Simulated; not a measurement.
# Ga2TeO3: one candidate of a structure search, part 3 of 3

Aim: relax a trial structure of Ga2TeO3 and see where it ends.

DFT PBE, scalar-relativistic, plane waves, PAW.

### Step 5. A run with other settings

Contents of input.yaml:

```yaml
crystal:
  lattice:
    - [-2.7279482202, 2.7279482202, 3.6581660721]
    - [2.7279482202, -2.7279482202, 3.6581660721]
    - [2.7279482202, 2.7279482202, -3.6581660721]
  atoms:
    - { symbol: Ga, position: [0.75, 0.25, 0.5] }
    - { symbol: Ga, position: [0.25, 0.75, 0.5] }
    - { symbol: Te, position: [0.0, 0.0, 0.0] }
    - { symbol: O, position: [0.5, 0.0, 0.5] }
    - { symbol: O, position: [0.0, 0.5, 0.5] }
    - { symbol: O, position: [0.5, 0.5, 0.0] }
basis:
  ecutwfc: 420
  ecutrho_ratio: 0
kpoints:
  mp_grid: { grid: [10, 10, 10] }
hamiltonian:
  xc: pbe
scf:
  occupations: { method: gaussian, width: 0.1 }
  max_iter: 50
output:
  forces: true
  eigenvalues: true
  stress: true
```

The run is started by

```console
> dft run input.yaml --threads 1 --pin off --max-ram 2560MiB --backend cpu --events-out ev --progress --plain --runs-dir out
```

What it wrote:

```text
Error: invalid value for `basis.ecutrho_ratio`: must be in [1, 1024]; got 0
```

Wall time 0.09 s (1 thread of AMD EPYC 7R43 (Zen 3), shared host); peak memory 0.095 GiB.

### Step 6. Why it ended so

Nothing was computed: the input was turned down at the start. The line that matters: «invalid value for `basis.ecutrho_ratio`: must be in [1, 1024]; got 0»

In the input, basis.ecutrho_ratio is 0. A value lies outside the range that the key allows.

Fix: delete basis.ecutrho_ratio (the default then holds).

### Step 7. Relaxation repeated from the relaxed cell

Contents of input.yaml:

```yaml
crystal:
  lattice:
    - [-2.7279482202, 2.7279482202, 3.6581660721]
    - [2.7279482202, -2.7279482202, 3.6581660721]
    - [2.7279482202, 2.7279482202, -3.6581660721]
  atoms:
    - { symbol: Ga, position: [0.75, 0.25, 0.5] }
    - { symbol: Ga, position: [0.25, 0.75, 0.5] }
    - { symbol: Te, position: [0.0, 0.0, 0.0] }
    - { symbol: O, position: [0.5, 0.0, 0.5] }
    - { symbol: O, position: [0.0, 0.5, 0.5] }
    - { symbol: O, position: [0.5, 0.5, 0.0] }
basis:
  ecutwfc: 420
kpoints:
  mp_grid: { grid: [10, 10, 10] }
hamiltonian:
  xc: pbe
scf:
  occupations: { method: gaussian, width: 0.1 }
output:
  forces: true
  stress: true
  eigenvalues: true
relax:
  adjacent_minimum: "off"
  f_tol: 0.01
  max_steps: 80
  cell: { stress_tol: 0.05 }
```

The run is started by

```console
> dft run input.yaml --threads 1 --pin off --max-ram 2560MiB --backend cpu --events-out ev --progress --plain --runs-dir out
```

What it wrote, cut to the lines that bear on the results:

```text
Warning: RAYON_NUM_THREADS=1 ignored (pool sized by the plan → 1); use --threads N
[...]
Pseudopotentials: kind: paw
Pseudopotential: Ga, paw, valence charge 13, recommended cutoff 420 eV (normal), Ga.paw
Pseudopotential: Te, paw, valence charge 16, recommended cutoff 420 eV (normal), Te.paw
Pseudopotential: O, paw, valence charge 6, recommended cutoff 420 eV (normal), O.paw
Functional definition: PBE
[...]
Crystal: 6 atoms, lattice volume = 108.892 Å³
[...]
  cell:  # Å, volume = 108.8919 Å³
    - [-2.7279482202, 2.7279482202, 3.6581660721]
    - [2.7279482202, -2.7279482202, 3.6581660721]
    - [2.7279482202, 2.7279482202, -3.6581660721]
  atoms:
    - { symbol: Ga, position: [0.75, 0.25000000000000006, 0.5] }
    - { symbol: Ga, position: [0.25000000000000006, 0.75, 0.5] }
    - { symbol: Te, position: [0.0, 0.0, 0.0] }
    - { symbol: O, position: [0.5, 0.0, 0.5] }
    - { symbol: O, position: [0.0, 0.5, 0.5] }
    - { symbol: O, position: [0.5000000000000001, 0.5000000000000001, 0.0] }
```

Wall time 43 s (1 thread of AMD EPYC 7R43 (Zen 3), shared host); peak memory 0.64 GiB.

Relaxation path:

```csv
step,E - E(step 1) (eV/cell),largest force component (eV/Å),pressure (GPa),volume (Å³)
1,0.0000,0.0000,-0.01,108.89
2,0.0000,0.0000,-0.01,108.89
```

Step 1 is the start. Step 2 repeats the geometry before it on a plane-wave basis chosen anew for that cell, so its energy need not be comparable with the rows above.

Lengths and angles in the start's conventional setting:

|  | before | after | change |
| --- | --- | --- | --- |
| a (Å) | 5.456 | 5.456 | 0.0 % |
| b (Å) | 5.456 | 5.456 | 0.0 % |
| c (Å) | 7.316 | 7.316 | 0.0 % |
| volume (Å³/atom) | 18.15 | 18.15 | 0.0 % |
| shortest distance (Å) | 1.829 | 1.829 | 0.0 % |
| space group (0.01 Å) | I4/mmm | I4/mmm | same |

The run keeps the 16 symmetry operations of the start, so it could not have lowered the symmetry.

### Step 8. Changing settings: ecutwfc 29.4 Ry, occupations.width 0.01

Edit input.yaml of step 7 so:

```diff
@@ -13,3 +13,3 @@
 basis:
-  ecutwfc: 420
+  ecutwfc: "29.4 Ry"
 kpoints:
@@ -19,7 +19,7 @@
 scf:
-  occupations: { method: gaussian, width: 0.1 }
+  occupations: { method: gaussian, width: 0.01 }
 output:
   forces: true
+  eigenvalues: true
   stress: true
-  eigenvalues: true
 relax:
```

The run is started by

```console
> dft run input.yaml --threads 1 --pin off --max-ram 2560MiB --backend cpu --events-out ev --progress --plain --runs-dir out
```

What it wrote:

```text
Warning: basis.ecutwfc = 400.00737781602356 eV is below the records' recommended 420 eV, and the density's cutoff is lower with it unless basis.ecutrho_ratio is high enough to keep the records' density cutoff: compare with a run at a higher cutoff
Warning: RAYON_NUM_THREADS=1 ignored (pool sized by the plan → 1); use --threads N
Engine: dft, x86_64-unknown-linux-gnu
Pseudopotentials: kind: paw
Pseudopotential: Ga, paw, valence charge 13, recommended cutoff 420 eV (normal), Ga.paw
Pseudopotential: Te, paw, valence charge 16, recommended cutoff 420 eV (normal), Te.paw
Pseudopotential: O, paw, valence charge 6, recommended cutoff 420 eV (normal), O.paw
Functional definition: PBE
  parameter kappa = 0.804
  parameter beta = 0.06672455060314922
  exchange = pbe_x(kappa = kappa, mu = beta*pi^2/3)
  correlation = pbe_c(beta = beta)
Crystal: 6 atoms, lattice volume = 108.892 Å³
Basis set: ecut = 400.00737781602356 eV, 1987 PW (Γ), exchange–correlation on 72×72×72 points (8 copies of the dense FFT grid, shifted against one another)
Bands: 36, of which v1, the nominal top of the filled ones, is band 30 counted from 1 (29 counted from 0)
Symmetry: 16 space group operations
Space group: I4/mmm (ITA 139), of the structure as read, at distance tolerance 4.8e-5 Å
k-points: 102 of 1000
Non-local potential: Ga, projectors of the file, l = 0: 2, l = 1: 2, l = 2: 3, l = 3: 1
Non-local potential: Te, projectors of the file, l = 0: 2, l = 1: 2, l = 2: 2, l = 3: 2
Non-local potential: O, projectors of the file, l = 0: 2, l = 1: 2, l = 2: 1
PAW form: soft (Blöchl's): semilocal exchange-correlation on the pseudo side does not see the compensation charge
PAW one-centre angular grid: Ga, 590 points (default); XC on 64 Gauss nodes
PAW one-centre angular grid: Te, 590 points (default); XC on 64 Gauss nodes
PAW one-centre angular grid: O, 110 points (default); XC on 64 Gauss nodes
Initial density: superposition of atomic densities (neutral atoms: chi_scale 0, normalization atom), corrected by the library's trained network
Initial wavefunctions: pseudopotential atomic-orbital guess
Functional: x = pbe(κ = 0.804, μ = 0.2195149727645171), c = pbe(β = 0.06672455060314922)
SCF iter   1: F=—  HF=-16239.714955 eV  |F-HF|=—  |Δ(HF+E_count)|=         —  Δρ=3.90e-2  dr2=2.91e0  ethr=1.77e-3  ⟨swp⟩=7.6  Hψ=16820  notcnv=0
preconditioner: auto → Kerker (q_TF=auto, 2.470 Å⁻¹)  [metal: Δε(μ)=0.001 eV  Ē_g=12.576 eV  σ=0.010 eV  W_gap=0.08  n_scr=26 (ndim 8)  ℏωp=25.2 eV  f_vac=0.000  D(μ)=16.40/eV (n_scr^D=274)]
SCF iter   2: F=—  HF=-16239.556357 eV  |F-HF|=—  |Δ(HF+E_count)|=   1.59e-1  Δρ=1.43e-2  dr2=4.48e-1  ethr=1.77e-3  ⟨swp⟩=1.5  Hψ=4546  notcnv=0  defer=3
SCF iter   3: F=—  HF=-16239.533025 eV  |F-HF|=—  |Δ(HF+E_count)|=   2.33e-2  Δρ=6.03e-3  dr2=3.04e-2  ethr=7.47e-4  ⟨swp⟩=1.0  Hψ=3533  notcnv=0  defer=58
SCF iter   4: F=—  HF=-16239.532868 eV  |F-HF|=—  |Δ(HF+E_count)|=   1.58e-4  Δρ=2.62e-3  dr2=1.21e-2  ethr=5.07e-5  ⟨swp⟩=2.1  Hψ=6167  notcnv=0  defer=144
SCF iter   5: F=—  HF=-16239.531711 eV  |F-HF|=—  |Δ(HF+E_count)|=   1.16e-3  Δρ=1.80e-3  dr2=6.37e-3  ethr=2.02e-5  ⟨swp⟩=2.0  Hψ=3986  notcnv=0  defer=143
SCF iter   6: F=—  HF=-16239.531417 eV  |F-HF|=—  |Δ(HF+E_count)|=   2.93e-4  Δρ=7.97e-4  dr2=8.37e-4  ethr=1.06e-5  ⟨swp⟩=1.0  Hψ=3529  notcnv=0  defer=143
SCF iter   7: F=—  HF=-16239.531381 eV  |F-HF|=—  |Δ(HF+E_count)|=   3.63e-5  Δρ=3.65e-4  dr2=1.80e-4  ethr=1.39e-6  ⟨swp⟩=1.0  Hψ=3595  notcnv=0  defer=143
SCF iter   8: F=—  HF=-16239.531374 eV  |F-HF|=—  |Δ(HF+E_count)|=   7.12e-6  Δρ=5.45e-5  dr2=4.29e-6  ethr=3.01e-7  ⟨swp⟩=1.0  Hψ=3529  notcnv=0  defer=143
SCF iter   9: F=—  HF=-16239.531393 eV  |F-HF|=—  |Δ(HF+E_count)|=   1.92e-5  Δρ=5.77e-6  dr2=4.11e-8  ethr=1.67e-10  ⟨swp⟩=8.7  Hψ=17424  notcnv=0
SCF iter  10: F=-16239.531393 eV  HF=-16239.531393 eV  |F-HF|=1.80e-9  |Δ(HF+E_count)|=   8.07e-9  Δρ=1.60e-6  dr2=4.62e-9  ethr=6.85e-11  ⟨swp⟩=2.0  Hψ=13049  notcnv=0
SCF 1 converged in 10 iterations: F = -16239.531393 eV  dr2 = 4.62e-9
relax step   1: F+E_penalty+E_count = -16239.53139327 eV  Δ(F+E_penalty+E_count) = +0.000e0 eV  max|allowed force component| = 6.361e-18 eV/Å  Δτ_max = 0.0000 Å  P = -0.070 GPa  Ω = 108.892 Å³  (10 SCF iters, dr2 threshold 1.00e-7 eV, accepted)
Crystal: 6 atoms, lattice volume = 108.384 Å³
Basis set: ecut = 400.00737781602356 eV, 1955 PW (Γ), exchange–correlation on 72×72×72 points (8 copies of the dense FFT grid, shifted against one another)
Initial density: handed on by an earlier stage of this run
Initial wavefunctions: those handed on with the density
iter 1 solved again at ethr=6.57e-7 eV; its pass at ethr=3.10e-3 eV (dr2=3.94e-4 eV) is discarded
SCF iter   1: F=—  HF=-16239.534068 eV  |F-HF|=—  |Δ(HF+E_count)|=         —  Δρ=4.87e-4  dr2=3.59e-4  ethr=6.57e-7  ⟨swp⟩=2.0  Hψ=17423  notcnv=0
preconditioner: auto → Kerker (q_TF=auto, 2.472 Å⁻¹)  [metal: Δε(μ)=0.001 eV  Ē_g=12.570 eV  σ=0.010 eV  W_gap=0.06  n_scr=26 (ndim 8)  ℏωp=25.2 eV  f_vac=0.000  D(μ)=21.47/eV (n_scr^D=394)]
SCF iter   2: F=—  HF=-16239.534027 eV  |F-HF|=—  |Δ(HF+E_count)|=   4.01e-5  Δρ=2.37e-4  dr2=9.73e-5  ethr=5.98e-7  ⟨swp⟩=1.0  Hψ=3672  notcnv=0
SCF iter   3: F=—  HF=-16239.534028 eV  |F-HF|=—  |Δ(HF+E_count)|=   7.30e-7  Δρ=8.43e-5  dr2=1.26e-5  ethr=1.62e-7  ⟨swp⟩=2.0  Hψ=4740  notcnv=0
SCF iter   4: F=—  HF=-16239.534021 eV  |F-HF|=—  |Δ(HF+E_count)|=   6.80e-6  Δρ=3.54e-5  dr2=1.80e-6  ethr=2.10e-8  ⟨swp⟩=2.0  Hψ=5664  notcnv=0
SCF iter   5: F=—  HF=-16239.534021 eV  |F-HF|=—  |Δ(HF+E_count)|=   4.95e-8  Δρ=1.14e-5  dr2=1.82e-7  ethr=2.99e-9  ⟨swp⟩=2.0  Hψ=5738  notcnv=0
SCF iter   6: F=-16239.534021 eV  HF=-16239.534021 eV  |F-HF|=4.99e-9  |Δ(HF+E_count)|=   4.50e-8  Δρ=3.98e-6  dr2=1.50e-8  ethr=9.04e-11  ⟨swp⟩=4.3  Hψ=13002  notcnv=0
SCF 2 converged in 6 iterations: F = -16239.534021 eV  dr2 = 1.50e-8
relax step   2: F+E_penalty+E_count = -16239.53402139 eV  Δ(F+E_penalty+E_count) = -2.628e-3 eV  max|allowed force component| = 1.446e-18 eV/Å  Δτ_max = 0.0000 Å  P = +0.152 GPa  Ω = 108.384 Å³  energy of the carried Pulay correction = +2.429e-3 eV  (6 SCF iters, dr2 threshold 5.42e-8 eV, accepted)
Crystal: 6 atoms, lattice volume = 108.391 Å³
iter 1 solved again at ethr=4.80e-7 eV; its pass at ethr=3.10e-3 eV (dr2=2.88e-4 eV) is discarded
SCF iter   1: F=—  HF=-16239.534351 eV  |F-HF|=—  |Δ(HF+E_count)|=         —  Δρ=4.87e-4  dr2=2.73e-4  ethr=4.80e-7  ⟨swp⟩=3.0  Hψ=17169  notcnv=0
preconditioner: auto → Kerker (q_TF=auto, 2.472 Å⁻¹)  [metal: Δε(μ)=0.001 eV  Ē_g=12.559 eV  σ=0.010 eV  W_gap=0.06  n_scr=26 (ndim 8)  ℏωp=25.2 eV  f_vac=0.000  D(μ)=20.14/eV (n_scr^D=338)]
SCF iter   2: F=—  HF=-16239.534322 eV  |F-HF|=—  |Δ(HF+E_count)|=   2.90e-5  Δρ=2.11e-4  dr2=6.33e-5  ethr=4.54e-7  ⟨swp⟩=1.8  Hψ=3869  notcnv=0
SCF iter   3: F=—  HF=-16239.534308 eV  |F-HF|=—  |Δ(HF+E_count)|=   1.39e-5  Δρ=5.22e-5  dr2=6.50e-6  ethr=1.05e-7  ⟨swp⟩=3.0  Hψ=6307  notcnv=0
SCF iter   4: F=—  HF=-16239.534306 eV  |F-HF|=—  |Δ(HF+E_count)|=   1.91e-6  Δρ=2.57e-5  dr2=8.31e-7  ethr=1.08e-8  ⟨swp⟩=2.0  Hψ=5511  notcnv=0
iter 5 did not close the SCF: its close was put off for the readings that it lacked (scf_convergence_deferred on its scf_iter line)
SCF iter   5: F=-16239.534306 eV  HF=-16239.534306 eV  |F-HF|=6.13e-9  |Δ(HF+E_count)|=   4.24e-7  Δρ=7.94e-6  dr2=6.71e-8  ethr=1.39e-9  ⟨swp⟩=2.0  Hψ=5596  notcnv=0
SCF iter   6: F=-16239.534306 eV  HF=-16239.534306 eV  |F-HF|=3.65e-9  |Δ(HF+E_count)|=   1.87e-8  Δρ=2.94e-6  dr2=7.95e-9  ethr=1.12e-10  ⟨swp⟩=2.8  Hψ=13153  notcnv=0
SCF 3 converged in 6 iterations: F = -16239.534306 eV  dr2 = 7.95e-9
relax step   3: F+E_penalty+E_count = -16239.53430565 eV  Δ(F+E_penalty+E_count) = -2.843e-4 eV  max|allowed force component| = 1.301e-17 eV/Å  Δτ_max = 0.0000 Å  P = +0.083 GPa  Ω = 108.391 Å³  energy of the carried Pulay correction = +2.502e-3 eV  (6 SCF iters, dr2 threshold 3.64e-7 eV, accepted)
[... 10 lines left out ...]
relax step   4: F+E_penalty+E_count = -16239.53528631 eV  Δ(F+E_penalty+E_count) = -9.807e-4 eV  max|allowed force component| = 4.337e-18 eV/Å  Δτ_max = 0.0000 Å  P = +0.005 GPa  Ω = 108.271 Å³  energy of the carried Pulay correction = +3.301e-3 eV  (6 SCF iters, dr2 threshold 1.35e-7 eV, accepted)
[... 11 lines left out ...]
relax step   5: F+E_penalty+E_count = -16239.53230035 eV  Δ(F+E_penalty+E_count) = +2.986e-3 eV  max|allowed force component| = 8.963e-18 eV/Å  Δτ_max = 0.0000 Å  P = -0.031 GPa  Ω = 108.271 Å³  stress off target by 6.39e-2 GPa  SCF on the basis re-selected at this cell (its energy is not comparable with the rows above)  (7 SCF iters)
[... 12 lines left out ...]
relax step   6: F+E_penalty+E_count = -16239.53395025 eV  Δ(F+E_penalty+E_count) = -1.650e-3 eV  max|allowed force component| = 6.361e-18 eV/Å  Δτ_max = 0.0000 Å  P = +0.002 GPa  Ω = 107.988 Å³  energy of the carried Pulay correction = +1.505e-3 eV  (7 SCF iters, dr2 threshold 1.02e-8 eV, accepted)
iter 1 solved again at ethr=2.17e-7 eV; its pass at ethr=3.10e-3 eV (dr2=1.30e-4 eV) is discarded
SCF iter   1: F=—  HF=-16239.532395 eV  |F-HF|=—  |Δ(HF+E_count)|=         —  Δρ=4.98e-5  dr2=2.99e-7  ethr=2.17e-7  ⟨swp⟩=3.4  Hψ=25656  notcnv=0
preconditioner: auto → Kerker (q_TF=auto, 2.474 Å⁻¹)  [metal: Δε(μ)=0.000 eV  Ē_g=12.539 eV  σ=0.010 eV  W_gap=0.01  n_scr=26 (ndim 8)  ℏωp=25.3 eV  f_vac=0.000  D(μ)=20.05/eV (n_scr^D=338)]
SCF iter   2: F=—  HF=-16239.532425 eV  |F-HF|=—  |Δ(HF+E_count)|=   3.02e-5  Δρ=2.53e-5  dr2=7.75e-8  ethr=4.98e-10  ⟨swp⟩=2.8  Hψ=7003  notcnv=0
SCF iter   3: F=—  HF=-16239.532431 eV  |F-HF|=—  |Δ(HF+E_count)|=   5.16e-6  Δρ=2.26e-6  dr2=2.66e-9  ethr=1.29e-10  ⟨swp⟩=2.0  Hψ=6209  notcnv=0
SCF iter   4: F=—  HF=-16239.532431 eV  |F-HF|=—  |Δ(HF+E_count)|=   1.18e-8  Δρ=9.93e-7  dr2=9.54e-10  ethr=4.43e-12  ⟨swp⟩=2.0  Hψ=5943  notcnv=0
SCF iter   5: F=—  HF=-16239.532431 eV  |F-HF|=—  |Δ(HF+E_count)|=  7.33e-10  Δρ=3.84e-7  dr2=2.89e-10  ethr=1.59e-12  ⟨swp⟩=2.0  Hψ=5855  notcnv=0
SCF iter   6: F=—  HF=-16239.532431 eV  |F-HF|=—  |Δ(HF+E_count)|=  1.82e-12  Δρ=2.11e-7  dr2=6.46e-11  ethr=1.00e-12  ⟨swp⟩=1.0  Hψ=3672  notcnv=0
SCF iter   7: F=-16239.532431 eV  HF=-16239.532431 eV  |F-HF|=1.46e-11  |Δ(HF+E_count)|=  6.18e-11  Δρ=5.41e-8  dr2=3.82e-12  ethr=1.00e-12  ⟨swp⟩=4.0  Hψ=12466  notcnv=0
SCF 7 converged in 7 iterations: F = -16239.532431 eV  dr2 = 3.82e-12
relax step   7: F+E_penalty+E_count = -16239.53243055 eV  Δ(F+E_penalty+E_count) = +1.520e-3 eV  max|allowed force component| = 6.939e-18 eV/Å  Δτ_max = 0.0000 Å  P = -0.007 GPa  Ω = 107.988 Å³  stress off target by 4.27e-2 GPa  SCF on the basis re-selected at this cell (its energy is not comparable with the rows above)  (7 SCF iters)
basis re-selected at this cell: Δ(F+E_penalty+E_count) = +1.520e-3 eV, ΔP = -0.009 GPa vs the last step (what re-selecting the basis moved, of the pressure what is left beyond the Pulay correction that the steps carried, after the strain that the cell walked since its last selection, with what the two solves' SCF thresholds leave and, on support functions, any second-order correction that the steps lacked; it is no measure of the basis error at this ecutwfc). This SCF's stress stands 4.27e-2 GPa from its target on what of the cell is left free (relax.cell.stress_tol is 5.00e-2 GPa) and its largest allowed force component is 6.94e-18 eV/Å (relax.f_tol is 1.00e-2 eV/Å): within both
SCF converged after 7 iterations
Free energy (F): -16239.532431 eV
Harris-Foulkes:  -16239.532431 eV  (|F-HF|=1.46e-11)
Internal energy: -16239.531427 eV  (E = F + TS)
E sigma→0 (E₀):  -16239.531929 eV
Entropy (-TS):   -0.001003 eV (-0.167 meV/atom)
Fermi energy:    6.766088 eV
--- Per-component energies (eV) ---
  E_band       = -488.023235
  E_kinetic    = 922.028780
  E_local      = -6461.374015  (includes V_loc(G=0)·N_el)
  E_nonlocal   = 689.256886
  E_hartree    = 3084.492294
  E_xc         = -475.614667
  E_vxc        = -491.451387  (∫ρ·V_xc dr)
  E_paw        = -9116.686452  (= ΣΔE_a)
  E_vpaw       = -1315.474537  (= ΣTr[D̂ρ^β])
  E_aug_tail   = 0.006463  (compensation charges beyond the density's cutoff)
  E_ewald      = -4881.640716
  E_smearing   = -0.001003  (= −TS)
  E_closure    = -0.000000  (closes the sum)
  Σ components = -16239.532431   (vs F -16239.532431, Δ=0.00e0)
--- Forces (eV/Å), atoms counted from 1 ---
  atom   1  Ga    -0.00000000    -0.00000000    -0.00000000
  atom   2  Ga     0.00000000     0.00000000     0.00000000
  atom   3  Te     0.00000000     0.00000000     0.00000000
  atom   4  O      0.00000000     0.00000000    -0.00000000
  atom   5  O      0.00000000    -0.00000000    -0.00000000
  atom   6  O     -0.00000000     0.00000000     0.00000000
  max |Σ_I F_I| component: 1.73e-18 eV/Å
--- Stress (GPa, compression-positive) ---
       -0.032490       0.000000       0.000000
        0.000000      -0.032490      -0.000000
        0.000000      -0.000000       0.042687
  P = ⅓ Tr σ = -0.0074 GPa (-0.074 kbar)
--- Band table (eV; the first three rows and the last of 102) ---
  k-point 0: bands = ["-30.7935", "-30.7896", "-30.6314", "-30.6314", "-30.5674", "-13.3895", "-12.3916", "-9.1734", "-8.8816", "-8.8699", "-8.8512", "-8.8422", "-8.7935", "-8.7935", "-8.7159", "-8.7159", "-8.5192", "-7.9059", "-4.0391", "-1.2287", "0.0319", "1.1626", "1.1626", "2.8182", "2.8182", "4.0335", "4.7169", "6.5930", "6.8195", "6.8195", "7.0968", "7.0968", "7.7952", "7.7952", "10.1133", "12.0590"]
  k-point 1: bands = ["-30.7935", "-30.7896", "-30.6314", "-30.6314", "-30.5674", "-13.3809", "-12.3981", "-9.1737", "-8.8799", "-8.8687", "-8.8521", "-8.8440", "-8.7976", "-8.7917", "-8.7167", "-8.7158", "-8.5107", "-7.9087", "-4.1137", "-1.2653", "0.0456", "1.2560", "1.3017", "2.8242", "2.8627", "4.0523", "4.4751", "6.5799", "6.7661", "6.7777", "7.2411", "7.4895", "7.5869", "7.6613", "10.1557", "11.8538"]
  k-point 2: bands = ["-30.7935", "-30.7895", "-30.6314", "-30.6314", "-30.5673", "-13.3583", "-12.4150", "-9.1743", "-8.8754", "-8.8656", "-8.8545", "-8.8488", "-8.8083", "-8.7871", "-8.7190", "-8.7157", "-8.4875", "-7.9158", "-4.2999", "-1.3576", "0.0814", "1.5215", "1.6743", "2.8458", "2.9899", "4.0183", "4.0762", "6.5657", "6.6115", "6.6853", "7.0420", "7.3623", "7.6171", "8.3603", "10.3050", "11.0812"]
  k-point 101: bands = ["-30.7935", "-30.7896", "-30.6313", "-30.6313", "-30.5674", "-13.2409", "-12.5694", "-9.1787", "-8.8983", "-8.8794", "-8.8502", "-8.8432", "-8.7791", "-8.7791", "-8.7228", "-8.7228", "-8.3485", "-7.8792", "-3.9918", "-2.2119", "0.2438", "0.5486", "0.5486", "3.1074", "3.1074", "4.5652", "5.4357", "6.7122", "6.7788", "6.7788", "7.4494", "7.4494", "10.2001", "10.3023", "10.3023", "11.3127"]
--- Relaxed structure (5 steps of the walk, 5 accepted, 2 SCFs on fresh bases) ---
  F+E_penalty+E_count = -16239.53243055 eV   max|allowed force component| = 6.939e-18 eV/Å   (the final SCF, on the basis selected at the relaxed cell)
  cell:  # Å, volume = 107.9876 Å³
    - [-2.7095874238688453, 2.7095874238688453, 3.677116924129992]
    - [2.7095874238688453, -2.7095874238688453, 3.677116924129992]
    - [2.7095874238688453, 2.7095874238688453, -3.677116924129992]
  atoms:
    - { symbol: Ga, position: [0.75, 0.25000000000000006, 0.5] }
    - { symbol: Ga, position: [0.25000000000000006, 0.75, 0.5] }
    - { symbol: Te, position: [4.687369923558666e-35, 1.4770326756340624e-34, 1.9091803987288991e-34] }
    - { symbol: O, position: [0.5, -6.129231235386982e-35, 0.5] }
    - { symbol: O, position: [-3.031984695905846e-34, 0.5, 0.5] }
    - { symbol: O, position: [0.5000000000000001, 0.5000000000000001, -1.8478398353917444e-34] }
```

Run time: 2.2 min. Hardware: 1 thread of AMD EPYC 7R43 (Zen 3), shared host; peak memory 0.6 GiB.

| run | ending | energy change | pressure (GPa) | gap (eV) | force (eV/Å) | cycles | time |
| --- | --- | --- | --- | --- | --- | --- | --- |
| step 7 | converged | 0 | 0.0 | 0.00 | 0.00 | - | 43 s |
| variant | converged | +5.2 meV/atom (σ→0) | 0.0 | 0.00 | 0.00 | - | 2.2 min |

Changing the cutoff and smearing moves the energy by +5.2 meV/atom (σ→0 values), and the final volume goes from 108.89 to 107.99 Å³. More than one kind of setting changed, and this run alone doesn't tell their shares apart. The log warns that the cutoff is under what these potentials recommend, so the shift holds truncation error. Cost: 2.2 min against 43 s. The variant is not converged in its settings.

### Step 9. Summary of results

What follows sums up all 3 parts. Changes of volume or cell count from the first structure of part 1.

```
                                                              quantity                                                                      value
                                symmetry at the end (tolerance 0.05 Å)                                               space group I4/mmm (No. 139)
                                                     conventional cell  a = 5.456 Å, b = 5.456 Å, c = 7.316 Å, α = 90.00°, β = 90.00°, γ = 90.00°
                                                                volume                                                              18.15 Å³/atom
energy over the elements (uncorrected; H, N, O, F and Cl as molecules)                                                              +0.22 eV/atom
                                                       gap on the mesh                                                               none (metal)
```

In words: The space group I4/mmm (No. 139) is kept, and the volume per atom shrinks by 8.9 % from the first guess. The formation energy is positive, so the separate elements lie lower. No finished test with a distortion of lower symmetry is shown, so the end may be a saddle point. Spin-orbit coupling is left out for Te.
